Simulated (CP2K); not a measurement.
# CH8BNOSi (SMILES OCNB[SiH3]): IPEA1-xTB

What is the energy change on altering one bond length of CH8BNOSi at IPEA1-xTB? 

Program for the calculation: CP2K 2026.2.

1 further run of the same task is left out (it didn't finish).

### 1 The molecule

CH8BNOSi: 13 atoms, total charge 0, spin state singlet. As SMILES, `OCNB[SiH3]`. Geometry: a rough force-field guess. This is one conformer, not always the lowest.

Bond lengths: O1–C2 1.392 Å, C2–N3 1.475 Å, N3–B4 1.605 Å, B4–Si5 1.959 Å, O1–H6 1.048 Å, C2–H7 1.142 Å, C2–H8 1.117 Å, N3–H9 1.107 Å, B4–H10 1.122 Å, Si5–H11 1.445 Å, Si5–H12 1.478 Å, Si5–H13 1.527 Å. Some angles: O1–C2–N3 111.4°, C2–N3–B4 108.0°, N3–B4–Si5 114.9°, O1–C2–H7 106.5°, O1–C2–H8 111.6°, N3–C2–H7 111.2°, N3–C2–H8 109.4°, C2–O1–H6 103.2°, C2–N3–H9 107.0°, B4–N3–H9 104.1°.

### 2 Energy and forces at IPEA1-xTB

molecule.xyz reads:

```xyz
13

O     -1.082500    -2.234500     1.475900
C     -0.127500    -1.515300     0.763800
N     -0.412100    -0.068700     0.790600
B      0.779400     0.684900     0.023700
Si     0.220900     1.761100    -1.515000
H     -1.961000    -2.072800     0.927200
H      0.879900    -1.747300     1.248100
H     -0.057800    -1.860300    -0.296100
H     -0.306900     0.262000     1.841500
H      1.841100     0.592500     0.376000
H     -0.445500     0.927100    -2.489000
H      1.448300     2.384800    -2.052300
H     -0.755800     2.851800    -1.079700
```

gas.inp reads:

```
&GLOBAL
  PROJECT_NAME gas
  RUN_TYPE ENERGY_FORCE
  PRINT_LEVEL MEDIUM
&END GLOBAL
&FORCE_EVAL
  METHOD QUICKSTEP
  &DFT
    # Quickstep
    &QS
      METHOD XTB
      EPS_DEFAULT 1.0E-10
      &XTB
        GFN_TYPE TBLITE
        &TBLITE
          METHOD IPEA1
        &END TBLITE
        CHECK_ATOMIC_CHARGES F
      &END XTB
    &END QS
    # no periodic images
    &POISSON
      PERIODIC NONE
      POISSON_SOLVER ANALYTIC
    &END POISSON
    &SCF
      SCF_GUESS ATOMIC
      EPS_SCF 1.0E-07
      MAX_SCF 150
      ADDED_MOS 8
      &DIAGONALIZATION
        ALGORITHM STANDARD
      &END DIAGONALIZATION
      &MIXING
        METHOD DIRECT_P_MIXING
        ALPHA 0.4
      &END MIXING
      &SMEAR ON
        METHOD FERMI_DIRAC
        ELECTRONIC_TEMPERATURE [K] 300
      &END SMEAR
    &END SCF
    &PRINT
      &MOMENTS
        PERIODIC F
        REFERENCE COM
        MAX_MOMENT 1
      &END MOMENTS
      &MO ON
        ENERGIES T
        OCCUPATION_NUMBERS T
        NDIGITS 6
        &EACH
          QS_SCF 0
        &END EACH
        ADD_LAST NUMERIC
      &END MO
      &HIRSHFELD OFF
      &END HIRSHFELD
    &END PRINT
  &END DFT
  &SUBSYS
    &CELL
      ABC 15.8 17.1 16.3
      PERIODIC NONE
    &END CELL
    &TOPOLOGY
      COORD_FILE_NAME molecule.xyz
      COORD_FILE_FORMAT XYZ
      &CENTER_COORDINATES
      &END CENTER_COORDINATES
    &END TOPOLOGY
  &END SUBSYS
  # extra output
  &PRINT
    &FORCES ON
    &END FORCES
  &END PRINT
&END FORCE_EVAL
```

Run with:

```sh
$ OMP_NUM_THREADS=1 cp2k.psmp -i gas.inp -o gas.out
```

The program printed:

```text
CP2K| version string:                                       CP2K version 2026.2
[...]
 GLOBAL| Method name                                                        CP2K
[...]
 GLOBAL| Run type                                                   ENERGY_FORCE
[...]
                             - Atoms:                                         13
[...]
                             - Spherical basis functions:                     45
[...]
 Number of electrons:                                                         30
[...]
  *** SCF run converged in    20 steps ***
[...]
  Fermi energy:                                                -0.38607484429104
[...]
 TB_DIPOLE| Moment [Debye]          0.26993539       0.04504494      -0.12708567
 TB_DIPOLE| Derivative [a.u.]       0.00000000       0.00000000       0.00000000
[...]
 ENERGY| Total FORCE_EVAL ( QS ) energy [hartree]            -18.896262448090059
 FORCES| Atomic forces [hartree/bohr]
 FORCES|   Atom     x               y               z               |f|
 FORCES|      1 -5.62056437E-02  2.57426522E-02 -4.96566498E-02   7.92940186E-02
 FORCES|      2  2.94491656E-02 -1.98222391E-02  1.03130570E-02   3.69666561E-02
 FORCES|      3  6.44461856E-02  3.91588757E-02  2.13957086E-02   7.83868913E-02
 FORCES|      4 -9.64073861E-02 -1.74943179E-02  1.09882994E-02   9.85960343E-02
 FORCES|      5 -1.30325707E-02  2.91948853E-02 -3.76642374E-03   3.21927814E-02
 FORCES|      6  5.14067095E-02 -1.74133302E-02  4.31367042E-02   6.93300015E-02
 FORCES|      7 -2.71850247E-02  7.91764537E-03 -1.02359255E-02   3.01079533E-02
 FORCES|      8 -2.98032486E-03  1.02838730E-02  1.37471319E-02   1.74248104E-02
 FORCES|      9 -7.50357617E-03 -2.37580360E-02 -5.37933128E-02   5.92829523E-02
 FORCES|     10  5.18007723E-02 -1.45590736E-02  3.05286871E-02   6.18650740E-02
 FORCES|     11  2.18053931E-03  5.73734930E-03  6.22774118E-04   6.16926060E-03
 FORCES|     12 -1.71129342E-02 -1.99236410E-03 -1.97167268E-03   1.73409782E-02
 FORCES|     13  2.11440881E-02 -2.29959200E-02 -1.13083778E-02   3.32229470E-02
[...]
```

Wall time 0.3 s (1 thread of Arm Neoverse V1, shared host).

### 3 The distorted shape

molecule.xyz reads:

```xyz
13

O     -1.797364    -2.686637     1.936017
C     -0.842364    -1.967437     1.223917
N     -1.126964    -0.520837     1.250717
B      0.779400     0.684900     0.023700
Si     0.220900     1.761100    -1.515000
H     -2.675864    -2.524937     1.387317
H      0.165036    -2.199437     1.708217
H     -0.772664    -2.312437     0.164017
H     -1.021764    -0.190137     2.301617
H      1.841100     0.592500     0.376000
H     -0.445500     0.927100    -2.489000
H      1.448300     2.384800    -2.052300
H     -0.755800     2.851800    -1.079700
```

qs.inp reads:

```
&GLOBAL
    PROJECT_NAME qs
    RUN_TYPE ENERGY_FORCE
    PRINT_LEVEL MEDIUM
&END

&FORCE_EVAL
    METHOD QUICKSTEP
    &DFT
        CHARGE 0
        MULTIPLICITY 1
        &QS
            METHOD XTB
            EPS_DEFAULT 1.0E-10
            &XTB
                GFN_TYPE TBLITE
                &TBLITE
                    METHOD IPEA1
                &END
                CHECK_ATOMIC_CHARGES F
            &END
        &END
        ! no periodic images
        &POISSON
            PERIODIC NONE
            POISSON_SOLVER ANALYTIC
        &END
        ! self-consistent field
        &SCF
            SCF_GUESS ATOMIC
            EPS_SCF 1.0E-07
            MAX_SCF 150
            ADDED_MOS 8
            &DIAGONALIZATION
                ALGORITHM STANDARD
            &END
            &MIXING
                METHOD DIRECT_P_MIXING
                ALPHA 0.4
            &END
            &SMEAR ON
                METHOD FERMI_DIRAC
                ELECTRONIC_TEMPERATURE [K] 300
            &END
        &END
        ! extra output
        &PRINT
            &MOMENTS
                PERIODIC F
                REFERENCE COM
                MAX_MOMENT 1
            &END
            &MO ON
                ENERGIES T
                OCCUPATION_NUMBERS T
                NDIGITS 6
                &EACH
                    QS_SCF 0
                &END
                ADD_LAST NUMERIC
            &END
            &HIRSHFELD OFF
            &END
        &END
    &END
    &SUBSYS
        &CELL
            ABC [angstrom] 16.5 17.5 16.8
            PERIODIC NONE
        &END
        &TOPOLOGY
            COORD_FILE_NAME molecule.xyz
            COORD_FILE_FORMAT XYZ
            &CENTER_COORDINATES
            &END
        &END
    &END
    &PRINT
        &FORCES ON
        &END
    &END
&END
```

Run with:

```sh
$ OMP_NUM_THREADS=1 cp2k.psmp -i qs.inp -o qs.out
```

The program printed:

```text
CP2K| version string:                                       CP2K version 2026.2
[...]
 GLOBAL| Method name                                                        CP2K
[...]
 GLOBAL| Run type                                                   ENERGY_FORCE
[...]
                             - Atoms:                                         13
[...]
                             - Spherical basis functions:                     45
[...]
 Number of electrons:                                                         30
[...]
  *** SCF run converged in    24 steps ***
[...]
  Fermi energy:                                                -0.39733634326632
[...]
 TB_DIPOLE| Moment [Debye]          1.36949380       1.47565675      -1.57364065
 TB_DIPOLE| Derivative [a.u.]       0.00000000       0.00000000       0.00000000
[...]
 ENERGY| Total FORCE_EVAL ( QS ) energy [hartree]            -18.715278473620366
 FORCES| Atomic forces [hartree/bohr]
 FORCES|   Atom     x               y               z               |f|
 FORCES|      1 -5.96117302E-02  2.73009746E-02 -4.67279326E-02   8.05133608E-02
 FORCES|      2  3.89713828E-02  6.71617907E-03 -5.08231553E-04   3.95491345E-02
 FORCES|      3  5.50211790E-02  2.04926023E-02  2.68266111E-02   6.45518703E-02
 FORCES|      4 -8.72733360E-02 -1.66518334E-02  8.69277237E-03   8.92719610E-02
 FORCES|      5 -1.93741806E-02  1.97528469E-02  7.47315668E-03   2.86597610E-02
 FORCES|      6  5.15759761E-02 -1.67512618E-02  4.33209312E-02   6.94074143E-02
 FORCES|      7 -2.66257275E-02  5.63473439E-03 -9.69406491E-03   2.88903875E-02
 FORCES|      8 -2.17372299E-03  9.46640266E-03  1.19957196E-02   1.54348676E-02
 FORCES|      9 -2.08035757E-03 -1.69430733E-02 -6.35404891E-02   6.57935360E-02
 FORCES|     10  4.20116439E-02 -1.64151657E-02  2.98522796E-02   5.40887649E-02
 FORCES|     11  2.65735845E-03  4.21672310E-03  7.35741485E-04   5.03821626E-03
 FORCES|     12 -1.42670338E-02 -4.12668617E-03  1.44054474E-03   1.49215603E-02
 FORCES|     13  2.11685482E-02 -2.26924426E-02 -9.86703856E-03   3.25639806E-02
[...]
```

It took 0.3 s on 1 thread of Arm Neoverse V1, shared host.

### 4 Outcome

At IPEA1-xTB:

| quantity | value |
| --- | --- |
| first shape: total energy | -18.89626 Eh |
| first shape: dipole moment (from atomic charges alone) | 0.30 D |
| first shape: HOMO energy | -11.76 eV |
| first shape: LUMO energy | -9.61 eV |
| first shape: HOMO–LUMO gap | 2.15 eV |
| first shape: largest force on an atom | 5.070 eV/Å |
| distorted shape: total energy | -18.71528 Eh |
| distorted shape: dipole moment (from atomic charges alone) | 2.56 D |
| distorted shape: HOMO energy | -11.30 eV |
| distorted shape: LUMO energy | -10.33 eV |
| distorted shape: HOMO–LUMO gap | 0.97 eV |
| distorted shape: largest force on an atom | 4.591 eV/Å |
| energy change with the N3–B4 bond stretched from 1.605 to 2.568 Å | 4.925 eV |

With the N3–B4 bond stretched from 1.605 to 2.568 Å the energy rises by 4.92 eV (475 kJ/mol). The first shape isn't relaxed at this level, so the change isn't measured from a minimum. The largest force (first shape) is 5.07 eV/Å: the shape isn't a stationary point for this species at this level. The dipole (first shape) comes from point charges on the atoms alone, without atomic dipoles, so it is partial. The dipole (distorted shape) comes from point charges on the atoms alone, without atomic dipoles, so it is partial.
